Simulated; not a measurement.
# HfB2S3: one candidate of a structure search, part 2 of 3

Aim: relax a trial structure of HfB2S3 and see where it ends.

DFT PBE, scalar-relativistic, plane waves, PAW. Earlier steps stand in the parts before.

## 3. Coarse relaxation

input.yaml

```yaml
crystal:
  lattice:
    - [3.1387789, 0.0, 0.0]
    - [-1.56938945, 2.71826226, 0.0]
    - [0.0, 0.0, 10.16624773]
  atoms:
    - { symbol: Hf, position: [0.33333333, 0.66666667, 0.5] }
    - { symbol: B, position: [0.33333333, 0.66666667, 0.06444524] }
    - { symbol: B, position: [0.33333333, 0.66666667, 0.93555476] }
    - { symbol: S, position: [0.0, 0.0, 0.0] }
    - { symbol: S, position: [0.33333333, 0.66666667, 0.25399127] }
    - { symbol: S, position: [0.33333333, 0.66666667, 0.74600873] }
basis:
  ecutwfc: 420
kpoints:
  mp_grid: { grid: [6, 6, 2] }
hamiltonian:
  xc: pbe
scf:
  occupations: { method: gaussian, width: 0.1 }
  lower_state_search: "off"
output:
  forces: true
  stress: true
  eigenvalues: true
relax:
  adjacent_minimum: "off"
  f_tol: 0.04
  max_steps: 70
  cell: { stress_tol: 0.4 }
```

Command:

```console
dft run input.yaml --threads 1 --pin off --max-ram 2048MiB --backend cpu --events-out ev --progress --plain --runs-dir out
```

The program printed:

```text
Warning: RAYON_NUM_THREADS=1 ignored (pool sized by the plan → 1); use --threads N
Engine: dft, x86_64-unknown-linux-gnu
Pseudopotentials: kind: paw
Pseudopotential: Hf, paw, valence charge 26, recommended cutoff 420 eV (normal), Hf.paw
Pseudopotential: B, paw, valence charge 3, recommended cutoff 420 eV (normal), B.paw
Pseudopotential: S, paw, valence charge 6, recommended cutoff 420 eV (normal), S.paw
Functional definition: PBE
  parameter kappa = 0.804
  parameter beta = 0.06672455060314922
  exchange = pbe_x(kappa = kappa, mu = beta*pi^2/3)
  correlation = pbe_c(beta = beta)
Crystal: 6 atoms, lattice volume = 86.739 Å³
Basis set: ecut = 420 eV, 1665 PW (Γ), exchange–correlation on 48×48×144 points (8 copies of the dense FFT grid, shifted against one another)
Bands: 31, of which v1, the nominal top of the filled ones, is band 25 counted from 1 (24 counted from 0)
Symmetry: 12 space group operations
Space group: P-6m2 (ITA 187), of the structure as read, at distance tolerance 4.4e-5 Å
k-points: 14 of 72 (time reversal used)
Non-local potential: Hf, projectors of the file, l = 0: 3, l = 1: 2, l = 2: 2, l = 3: 3
Non-local potential: B, projectors of the file, l = 0: 2, l = 1: 2, l = 2: 1
Non-local potential: S, projectors of the file, l = 0: 2, l = 1: 2, l = 2: 2
PAW form: soft (Blöchl's): semilocal exchange-correlation on the pseudo side does not see the compensation charge
PAW one-centre angular grid: Hf, 590 points (default); XC on 64 Gauss nodes
PAW one-centre angular grid: B, 110 points (default); XC on 64 Gauss nodes
PAW one-centre angular grid: S, 110 points (default); XC on 64 Gauss nodes
Initial density: superposition of atomic densities (neutral atoms: chi_scale 0, normalization atom), corrected by the library's trained network
Initial wavefunctions: pseudopotential atomic-orbital guess
Functional: x = pbe(κ = 0.804, μ = 0.2195149727645171), c = pbe(β = 0.06672455060314922)
SCF iter   1: F=—  HF=-18732.304926 eV  |F-HF|=—  |Δ(HF+E_count)|=         —  Δρ=2.71e-2  dr2=3.99e0  ethr=1.77e-3  ⟨swp⟩=5.9  Hψ=1928  notcnv=0
preconditioner: auto → Kerker (q_TF=auto, 2.489 Å⁻¹)  [metal: Δε(μ)=0.042 eV  Ē_g=10.632 eV  σ=0.100 eV  W_gap=0.23  n_scr=26 (ndim 8)  ℏωp=25.8 eV  f_vac=0.000  D(μ)=3.45/eV (n_scr^D=38)]
SCF iter   2: F=—  HF=-18732.100521 eV  |F-HF|=—  |Δ(HF+E_count)|=   2.04e-1  Δρ=1.41e-2  dr2=1.37e0  ethr=1.77e-3  ⟨swp⟩=1.1  Hψ=548  notcnv=0  defer=4
preconditioner: auto → Resta (q_TF=auto, 2.489 Å⁻¹)  ε∞=6.9  [insulator: Δε(μ)=0.146 eV  Ē_g=10.635 eV  σ=0.100 eV  W_gap=0.69  n_scr=26 (ndim 8)  ℏωp=25.8 eV  f_vac=0.000  D(μ)=3.04/eV (n_scr^D=26)  ε∞_Penn≈6.9]
SCF iter   3: F=—  HF=-18732.002519 eV  |F-HF|=—  |Δ(HF+E_count)|=   9.80e-2  Δρ=2.83e-3  dr2=1.88e-2  ethr=1.77e-3  ⟨swp⟩=2.0  Hψ=505  notcnv=0  defer=4
SCF iter   4: F=—  HF=-18731.999815 eV  |F-HF|=—  |Δ(HF+E_count)|=   2.70e-3  Δρ=1.39e-3  dr2=2.62e-3  ethr=3.76e-5  ⟨swp⟩=2.1  Hψ=732  notcnv=0  defer=11
SCF iter   5: F=—  HF=-18731.999636 eV  |F-HF|=—  |Δ(HF+E_count)|=   1.79e-4  Δρ=4.74e-4  dr2=2.28e-4  ethr=5.24e-6  ⟨swp⟩=2.0  Hψ=553  notcnv=0  defer=11
SCF iter   6: F=—  HF=-18731.999478 eV  |F-HF|=—  |Δ(HF+E_count)|=   1.58e-4  Δρ=1.96e-4  dr2=5.39e-5  ethr=4.56e-7  ⟨swp⟩=2.0  Hψ=771  notcnv=0  defer=11
SCF iter   7: F=—  HF=-18731.999515 eV  |F-HF|=—  |Δ(HF+E_count)|=   3.66e-5  Δρ=6.22e-5  dr2=2.63e-5  ethr=1.08e-7  ⟨swp⟩=2.4  Hψ=614  notcnv=0  defer=12
SCF iter   8: F=—  HF=-18731.999514 eV  |F-HF|=—  |Δ(HF+E_count)|=   8.92e-7  Δρ=2.06e-5  dr2=1.51e-6  ethr=5.27e-8  ⟨swp⟩=1.1  Hψ=421  notcnv=0  defer=12
SCF iter   9: F=—  HF=-18731.999514 eV  |F-HF|=—  |Δ(HF+E_count)|=   1.65e-8  Δρ=7.22e-6  dr2=3.06e-7  ethr=3.02e-9  ⟨swp⟩=1.3  Hψ=424  notcnv=0  defer=12
SCF iter  10: F=-18731.999514 eV  HF=-18731.999514 eV  |F-HF|=2.51e-10  |Δ(HF+E_count)|=   1.22e-8  Δρ=9.20e-7  dr2=7.96e-10  ethr=2.00e-10  ⟨swp⟩=8.8  Hψ=1648  notcnv=0
SCF 1 converged in 10 iterations: F = -18731.999514 eV  dr2 = 7.96e-10
relax step   1: F+E_penalty+E_count = -18731.99951363 eV  Δ(F+E_penalty+E_count) = +0.000e0 eV  max|allowed force component| = 1.609e1 eV/Å  Δτ_max = 0.0000 Å  P = +25.928 GPa  Ω = 86.739 Å³  (10 SCF iters, dr2 threshold 1.00e-7 eV, accepted)
Crystal: 6 atoms, lattice volume = 93.232 Å³
Basis set: ecut = 420 eV, 1845 PW (Γ), exchange–correlation on 48×48×144 points (8 copies of the dense FFT grid, shifted against one another)
Initial density: handed on by an earlier stage of this run
Initial wavefunctions: those handed on with the density
SCF iter   1: F=—  HF=-18735.746175 eV  |F-HF|=—  |Δ(HF+E_count)|=         —  Δρ=2.66e-2  dr2=4.07e0  ethr=3.10e-3  ⟨swp⟩=9.4  Hψ=2160  notcnv=0
preconditioner: auto → Resta (q_TF=auto, 2.459 Å⁻¹)  ε∞=6.5  [insulator: Δε(μ)=0.470 eV  Ē_g=10.663 eV  σ=0.100 eV  W_gap=0.67  n_scr=24 (ndim 8)  ℏωp=24.9 eV  f_vac=0.000  D(μ)=1.71/eV (n_scr^D=4)  ε∞_Penn≈6.5]
SCF iter   2: F=—  HF=-18735.352593 eV  |F-HF|=—  |Δ(HF+E_count)|=   3.94e-1  Δρ=1.82e-2  dr2=2.17e0  ethr=3.10e-3  ⟨swp⟩=3.4  Hψ=837  notcnv=0  defer=15
preconditioner: auto → Kerker (q_TF=auto, 2.459 Å⁻¹)  [metal: Δε(μ)=0.085 eV  Ē_g=10.781 eV  σ=0.100 eV  W_gap=0.45  n_scr=24 (ndim 8)  ℏωp=24.9 eV  f_vac=0.000  D(μ)=2.75/eV (n_scr^D=24)]
SCF iter   3: F=—  HF=-18735.263101 eV  |F-HF|=—  |Δ(HF+E_count)|=   8.95e-2  Δρ=8.74e-3  dr2=2.46e-1  ethr=3.10e-3  ⟨swp⟩=2.3  Hψ=594  notcnv=0  defer=13
SCF iter   4: F=—  HF=-18735.220727 eV  |F-HF|=—  |Δ(HF+E_count)|=   4.24e-2  Δρ=3.66e-3  dr2=2.10e-2  ethr=4.91e-4  ⟨swp⟩=2.3  Hψ=726  notcnv=0  defer=15
SCF iter   5: F=—  HF=-18735.214478 eV  |F-HF|=—  |Δ(HF+E_count)|=   6.25e-3  Δρ=1.58e-3  dr2=7.73e-3  ethr=4.20e-5  ⟨swp⟩=2.3  Hψ=772  notcnv=0  defer=15
SCF iter   6: F=—  HF=-18735.213283 eV  |F-HF|=—  |Δ(HF+E_count)|=   1.20e-3  Δρ=6.03e-4  dr2=4.79e-4  ethr=1.55e-5  ⟨swp⟩=2.5  Hψ=752  notcnv=0  defer=15
SCF iter   7: F=—  HF=-18735.213272 eV  |F-HF|=—  |Δ(HF+E_count)|=   1.16e-5  Δρ=1.79e-4  dr2=4.47e-5  ethr=9.57e-7  ⟨swp⟩=2.1  Hψ=680  notcnv=0  defer=16
SCF iter   8: F=—  HF=-18735.213272 eV  |F-HF|=—  |Δ(HF+E_count)|=   4.87e-7  Δρ=5.87e-5  dr2=1.53e-5  ethr=8.94e-8  ⟨swp⟩=2.0  Hψ=713  notcnv=0  defer=16
SCF iter   9: F=—  HF=-18735.213272 eV  |F-HF|=—  |Δ(HF+E_count)|=   2.51e-7  Δρ=2.50e-5  dr2=5.28e-6  ethr=3.05e-8  ⟨swp⟩=2.4  Hψ=684  notcnv=0  defer=16
SCF iter  10: F=—  HF=-18735.213272 eV  |F-HF|=—  |Δ(HF+E_count)|=   1.61e-7  Δρ=1.21e-5  dr2=1.60e-6  ethr=1.06e-8  ⟨swp⟩=1.1  Hψ=417  notcnv=0  defer=16
SCF iter  11: F=-18735.213272 eV  HF=-18735.213272 eV  |F-HF|=1.90e-9  |Δ(HF+E_count)|=   8.70e-8  Δρ=2.32e-6  dr2=6.69e-9  ethr=1.20e-9  ⟨swp⟩=11.2  Hψ=2049  notcnv=0
SCF 2 converged in 11 iterations: F = -18735.213272 eV  dr2 = 6.69e-9
relax step   2: F+E_penalty+E_count = -18735.21327216 eV  Δ(F+E_penalty+E_count) = -3.214e0 eV  max|allowed force component| = 7.573e0 eV/Å  Δτ_max = 0.0827 Å  P = +15.299 GPa  Ω = 93.232 Å³  energy of the carried Pulay correction = -3.125e-3 eV  (11 SCF iters, dr2 threshold 6.00e-7 eV, accepted)
Crystal: 6 atoms, lattice volume = 100.098 Å³
Basis set: ecut = 420 eV, 1917 PW (Γ), exchange–correlation on 48×48×144 points (8 copies of the dense FFT grid, shifted against one another)
SCF iter   1: F=—  HF=-18737.002452 eV  |F-HF|=—  |Δ(HF+E_count)|=         —  Δρ=1.85e-2  dr2=2.76e0  ethr=3.10e-3  ⟨swp⟩=10.0  Hψ=2307  notcnv=0
preconditioner: auto → Resta (q_TF=auto, 2.430 Å⁻¹)  ε∞=6.0  [insulator: Δε(μ)=0.465 eV  Ē_g=10.719 eV  σ=0.100 eV  W_gap=0.75  n_scr=24 (ndim 8)  ℏωp=24.1 eV  f_vac=0.000  D(μ)=2.19/eV (n_scr^D=6)  ε∞_Penn≈6.0]
SCF iter   2: F=—  HF=-18736.754577 eV  |F-HF|=—  |Δ(HF+E_count)|=   2.48e-1  Δρ=7.92e-3  dr2=2.40e-1  ethr=3.10e-3  ⟨swp⟩=2.1  Hψ=565  notcnv=0  defer=7
preconditioner: auto → Kerker (q_TF=auto, 2.430 Å⁻¹)  [metal: Δε(μ)=0.091 eV  Ē_g=10.733 eV  σ=0.100 eV  W_gap=0.44  n_scr=24 (ndim 8)  ℏωp=24.1 eV  f_vac=0.000  D(μ)=1.34/eV (n_scr^D=4)]
SCF iter   3: F=—  HF=-18736.725005 eV  |F-HF|=—  |Δ(HF+E_count)|=   2.96e-2  Δρ=3.05e-3  dr2=1.33e-2  ethr=4.79e-4  ⟨swp⟩=2.1  Hψ=748  notcnv=0  defer=14
SCF iter   4: F=—  HF=-18736.719634 eV  |F-HF|=—  |Δ(HF+E_count)|=   5.37e-3  Δρ=1.87e-3  dr2=5.29e-3  ethr=2.66e-5  ⟨swp⟩=2.1  Hψ=855  notcnv=0  defer=15
SCF iter   5: F=—  HF=-18736.718742 eV  |F-HF|=—  |Δ(HF+E_count)|=   8.92e-4  Δρ=7.67e-4  dr2=8.55e-4  ethr=1.06e-5  ⟨swp⟩=2.5  Hψ=643  notcnv=0  defer=15
SCF iter   6: F=—  HF=-18736.718572 eV  |F-HF|=—  |Δ(HF+E_count)|=   1.71e-4  Δρ=2.36e-4  dr2=9.18e-5  ethr=1.71e-6  ⟨swp⟩=2.4  Hψ=662  notcnv=0  defer=15
SCF iter   7: F=—  HF=-18736.718449 eV  |F-HF|=—  |Δ(HF+E_count)|=   1.23e-4  Δρ=4.46e-5  dr2=4.21e-6  ethr=1.84e-7  ⟨swp⟩=2.1  Hψ=739  notcnv=0  defer=14
SCF iter   8: F=—  HF=-18736.718450 eV  |F-HF|=—  |Δ(HF+E_count)|=   5.03e-7  Δρ=1.23e-5  dr2=4.49e-7  ethr=1.20e-9  ⟨swp⟩=11.9  Hψ=2539  notcnv=0
SCF iter   9: F=-18736.718449 eV  HF=-18736.718449 eV  |F-HF|=1.57e-9  |Δ(HF+E_count)|=   1.41e-7  Δρ=3.27e-6  dr2=1.83e-8  ethr=8.97e-10  ⟨swp⟩=4.2  Hψ=1549  notcnv=0
the search or the solves at the SCF's close seem to have found levels that the self-consistency loop had missed (the run counts 2). By its estimate they hold under 1e-12 electrons; where the run keeps them, the occupations were computed again with them
SCF 3 converged in 9 iterations: F = -18736.718449 eV  dr2 = 1.83e-8
relax step   3: F+E_penalty+E_count = -18736.71844937 eV  Δ(F+E_penalty+E_count) = -1.505e0 eV  max|allowed force component| = 2.312e0 eV/Å  Δτ_max = 0.0595 Å  P = +10.584 GPa  Ω = 100.098 Å³  energy of the carried Pulay correction = -6.194e-3 eV  (9 SCF iters, dr2 threshold 6.00e-7 eV, accepted)
[... 14 lines left out ...]
relax step   4: F+E_penalty+E_count = -18737.22302914 eV  Δ(F+E_penalty+E_count) = -5.046e-1 eV  max|allowed force component| = 6.550e-1 eV/Å  Δτ_max = 0.0145 Å  P = +3.650 GPa  Ω = 109.973 Å³  energy of the carried Pulay correction = -1.024e-2 eV  (9 SCF iters, dr2 threshold 6.00e-7 eV, accepted)
[... 14 lines left out ...]
relax step   5: F+E_penalty+E_count = -18737.32391757 eV  Δ(F+E_penalty+E_count) = -1.009e-1 eV  max|allowed force component| = 2.212e-1 eV/Å  Δτ_max = 0.0341 Å  P = -0.949 GPa  Ω = 119.505 Å³  energy of the carried Pulay correction = -1.378e-2 eV  (8 SCF iters, dr2 threshold 6.00e-7 eV, accepted)
[... 13 lines left out ...]
relax step   6: F+E_penalty+E_count = -18737.33625429 eV  Δ(F+E_penalty+E_count) = -1.234e-2 eV  max|allowed force component| = 1.914e-2 eV/Å  Δτ_max = 0.0079 Å  P = -0.014 GPa  Ω = 117.246 Å³  energy of the carried Pulay correction = -1.297e-2 eV  (8 SCF iters, dr2 threshold 6.00e-7 eV, accepted)
[... 12 lines left out ...]
relax step   7: F+E_penalty+E_count = -18737.40974434 eV  Δ(F+E_penalty+E_count) = -7.349e-2 eV  max|allowed force component| = 1.645e-2 eV/Å  Δτ_max = 0.0000 Å  P = +0.720 GPa  Ω = 117.246 Å³  stress off target by 9.18e-1 GPa  SCF on the basis re-selected at this cell (its energy is not comparable with the rows above)  (7 SCF iters)
[... 13 lines left out ...]
relax step   8: F+E_penalty+E_count = -18737.41507797 eV  Δ(F+E_penalty+E_count) = -5.334e-3 eV  max|allowed force component| = 1.620e-2 eV/Å  Δτ_max = 0.0004 Å  P = +0.163 GPa  Ω = 119.005 Å³  energy of the carried Pulay correction = -5.657e-4 eV  (7 SCF iters, dr2 threshold 6.00e-7 eV, accepted)
Basis set: ecut = 420 eV, 2349 PW (Γ), exchange–correlation on 54×54×144 points (8 copies of the dense FFT grid, shifted against one another)
iter 1 solved again at ethr=1.70e-7 eV; its pass at ethr=3.10e-3 eV (dr2=8.52e-5 eV) is discarded
SCF iter   1: F=—  HF=-18737.415656 eV  |F-HF|=—  |Δ(HF+E_count)|=         —  Δρ=2.40e-5  dr2=6.32e-7  ethr=1.70e-7  ⟨swp⟩=3.6  Hψ=3050  notcnv=0
preconditioner: auto → Kerker (q_TF=auto, 2.361 Å⁻¹)  [metal: Δε(μ)=0.054 eV  Ē_g=10.440 eV  σ=0.100 eV  W_gap=0.28  n_scr=36 (ndim 8)  ℏωp=22.1 eV  f_vac=0.005  D(μ)=2.20/eV (n_scr^D=4)]
SCF iter   2: F=—  HF=-18737.415628 eV  |F-HF|=—  |Δ(HF+E_count)|=   2.80e-5  Δρ=1.43e-5  dr2=3.66e-7  ethr=1.26e-9  ⟨swp⟩=2.0  Hψ=774  notcnv=0
SCF iter   3: F=—  HF=-18737.415629 eV  |F-HF|=—  |Δ(HF+E_count)|=   4.98e-7  Δρ=5.16e-6  dr2=1.39e-7  ethr=7.33e-10  ⟨swp⟩=2.0  Hψ=700  notcnv=0
SCF iter   4: F=—  HF=-18737.415629 eV  |F-HF|=—  |Δ(HF+E_count)|=   1.97e-8  Δρ=4.12e-6  dr2=3.32e-8  ethr=2.79e-10  ⟨swp⟩=2.1  Hψ=766  notcnv=0
SCF iter   5: F=—  HF=-18737.415629 eV  |F-HF|=—  |Δ(HF+E_count)|=   9.18e-9  Δρ=1.65e-6  dr2=1.31e-8  ethr=6.65e-11  ⟨swp⟩=2.0  Hψ=774  notcnv=0
SCF iter   6: F=-18737.415629 eV  HF=-18737.415629 eV  |F-HF|=7.68e-10  |Δ(HF+E_count)|=   2.75e-9  Δρ=5.84e-7  dr2=1.09e-9  ethr=7.68e-12  ⟨swp⟩=3.8  Hψ=1870  notcnv=0
SCF 9 converged in 6 iterations: F = -18737.415629 eV  dr2 = 1.09e-9
relax step   9: F+E_penalty+E_count = -18737.41562878 eV  Δ(F+E_penalty+E_count) = -5.508e-4 eV  max|allowed force component| = 1.646e-2 eV/Å  Δτ_max = 0.0000 Å  P = +0.162 GPa  Ω = 119.005 Å³  stress off target by 1.76e-1 GPa  SCF on the basis re-selected at this cell (its energy is not comparable with the rows above)  (6 SCF iters)
basis re-selected at this cell: Δ(F+E_penalty+E_count) = -5.508e-4 eV, ΔP = -0.001 GPa vs the last step (what re-selecting the basis moved, of the pressure what is left beyond the Pulay correction that the steps carried, after the strain that the cell walked since its last selection, with what the two solves' SCF thresholds leave and, on support functions, any second-order correction that the steps lacked; it is no measure of the basis error at this ecutwfc). The dense FFT grid was sized anew with the basis: this SCF ran on 27×27×72 points, the steps before it on 25×25×72, so part of this shift can come from that change (see relax.cell in the input reference). This SCF's stress stands 1.76e-1 GPa from its target on what of the cell is left free (relax.cell.stress_tol is 4.00e-1 GPa) and its largest allowed force component is 1.65e-2 eV/Å (relax.f_tol is 4.00e-2 eV/Å): within both
SCF converged after 6 iterations
Free energy (F): -18737.415629 eV
Harris-Foulkes:  -18737.415629 eV  (|F-HF|=7.68e-10)
Internal energy: -18737.404647 eV  (E = F + TS)
E sigma→0 (E₀):  -18737.410138 eV
Entropy (-TS):   -0.010982 eV (-1.830 meV/atom)
Fermi energy:    7.722554 eV
--- Per-component energies (eV) ---
  E_band       = -300.862677
  E_kinetic    = 829.115078
  E_local      = -9095.486152  (includes V_loc(G=0)·N_el)
  E_nonlocal   = -1133.171088
  E_hartree    = 4144.773700
  E_xc         = -649.766454
  E_vxc        = -596.855297  (∫ρ·V_xc dr)
  E_paw        = -8884.146377  (= ΣΔE_a)
  E_vpaw       = 1405.984787  (= ΣTr[D̂ρ^β])
  E_aug_tail   = -0.000002  (compensation charges beyond the density's cutoff)
  E_ewald      = -3948.723353
  E_smearing   = -0.010982  (= −TS)
  E_closure    = 0.000000  (closes the sum)
  Σ components = -18737.415629   (vs F -18737.415629, Δ=0.00e0)
--- Forces (eV/Å), atoms counted from 1 ---
  atom   1  Hf     0.00000000     0.00000000    -0.00000000
  atom   2  B      0.00000000    -0.00000000    -0.00540613
  atom   3  B      0.00000000    -0.00000000     0.00540613
  atom   4  S     -0.00000000     0.00000000    -0.00000000
  atom   5  S      0.00000000    -0.00000000     0.01646013
  atom   6  S      0.00000000    -0.00000000    -0.01646013
  max |Σ_I F_I| component: 1.61e-16 eV/Å
--- Stress (GPa, compression-positive) ---
        0.175649       0.000000       0.000000
        0.000000       0.175649      -0.000000
        0.000000      -0.000000       0.134667
  P = ⅓ Tr σ = 0.1620 GPa (1.620 kbar)
--- Band table (eV; the first three rows and the last of 14) ---
  k-point 0: bands = ["-55.6684", "-24.4316", "-24.1801", "-24.1801", "-8.3147", "-6.6507", "-6.1015", "-5.6735", "-5.6573", "-5.6358", "-5.6358", "-5.6078", "-5.6078", "-5.5853", "0.2411", "0.5257", "2.6308", "2.8675", "2.8675", "4.3812", "5.1556", "5.3331", "5.3331", "6.1724", "6.1724", "8.5192", "8.5192", "8.9231", "8.9231", "9.4172", "9.4172"]
  k-point 1: bands = ["-55.6684", "-24.4316", "-24.1801", "-24.1801", "-8.2834", "-6.8697", "-5.9466", "-5.6735", "-5.6573", "-5.6358", "-5.6358", "-5.6078", "-5.6078", "-5.4814", "-0.5919", "1.4969", "2.7771", "2.8578", "2.8578", "4.1153", "5.0148", "5.6982", "5.6982", "5.7600", "5.7600", "8.4446", "8.4446", "8.5204", "8.5204", "10.1832", "10.7901"]
  k-point 2: bands = ["-55.6676", "-24.4286", "-24.2042", "-24.1861", "-8.0687", "-6.5491", "-6.0291", "-5.6710", "-5.6605", "-5.6359", "-5.6348", "-5.6095", "-5.6082", "-5.5779", "-0.2287", "0.6952", "1.0143", "2.4960", "3.9922", "4.2812", "4.8454", "5.1833", "5.7302", "6.0814", "6.1782", "8.1386", "8.9363", "8.9493", "8.9952", "9.2740", "9.6532"]
  k-point 13: bands = ["-55.6647", "-24.4181", "-24.2475", "-24.2475", "-6.3456", "-6.3326", "-6.1741", "-5.6712", "-5.6621", "-5.6337", "-5.6337", "-5.6124", "-5.6124", "-5.5641", "-2.6093", "0.2410", "0.4199", "2.3716", "2.6109", "3.8135", "3.8663", "4.2889", "5.6260", "7.5670", "8.0272", "8.1766", "8.6882", "9.1008", "9.5391", "9.8561", "10.4306"]
--- Relaxed structure (7 steps of the walk, 7 accepted, 2 SCFs on fresh bases) ---
  F+E_penalty+E_count = -18737.41562878 eV   max|allowed force component| = 1.646e-2 eV/Å   (the final SCF, on the basis selected at the relaxed cell)
  cell:  # Å, volume = 119.0050 Å³
    - [3.741576398649751, -5.8266509473331984e-33, 0.0]
    - [-1.8707881993248754, 3.2403002114309762, 0.0]
    - [0.0, 0.0, 9.815788463453167]
  atoms:
    - { symbol: Hf, position: [0.33333333333333337, 0.6666666666666667, 0.5000000000000001] }
    - { symbol: B, position: [0.33333333333333337, 0.6666666666666667, 0.08115527199174712] }
    - { symbol: B, position: [0.33333333333333337, 0.6666666666666667, 0.9188447280082531] }
    - { symbol: S, position: [2.467162295326584e-17, 6.167905738316465e-18, 8.531778499051032e-20] }
    - { symbol: S, position: [0.33333333333333337, 0.6666666666666667, 0.2591972771331847] }
    - { symbol: S, position: [0.33333333333333337, 0.6666666666666667, 0.7408027228668154] }
```

Run time: 51 s. Hardware: 1 thread of Intel Xeon Platinum 8488C (Sapphire Rapids), shared host; peak memory 0.4 GiB.

The steps of the relaxation:

```csv
step,E - E(step 1) (eV/cell),largest force component (eV/Å),pressure (GPa),volume (Å³)
1,0.0000,16.0946,25.93,86.74
2,-3.2138,7.5732,15.30,93.23
3,-4.7189,2.3121,10.58,100.10
4,-5.2235,0.6550,3.65,109.97
5,-5.3244,0.2212,-0.95,119.50
6,-5.3367,0.0191,-0.01,117.25
7,-5.4102,0.0164,0.72,117.25
8,-5.4156,0.0162,0.16,119.00
9,-5.4161,0.0165,0.16,119.00
```

Step 1 is the start. Steps 7, 9 each repeat the geometry before them on a plane-wave basis chosen anew, so the energy can jump there without any move.

|  | before | after | change |
| --- | --- | --- | --- |
| a (Å) | 3.139 | 3.742 | +19.2 % |
| b (Å) | 3.139 | 3.742 | +19.2 % |
| c (Å) | 10.166 | 9.816 | -3.4 % |
| volume (Å³/atom) | 14.46 | 19.83 | +37.2 % |
| shortest distance (Å) | 1.310 | 1.593 | +21.6 % |
| space group (0.01 Å) | P-6m2 | P-6m2 | same |

The run keeps the 12 symmetry operations of the start, so it could not have lowered the symmetry.

[end of part 2 of 3]
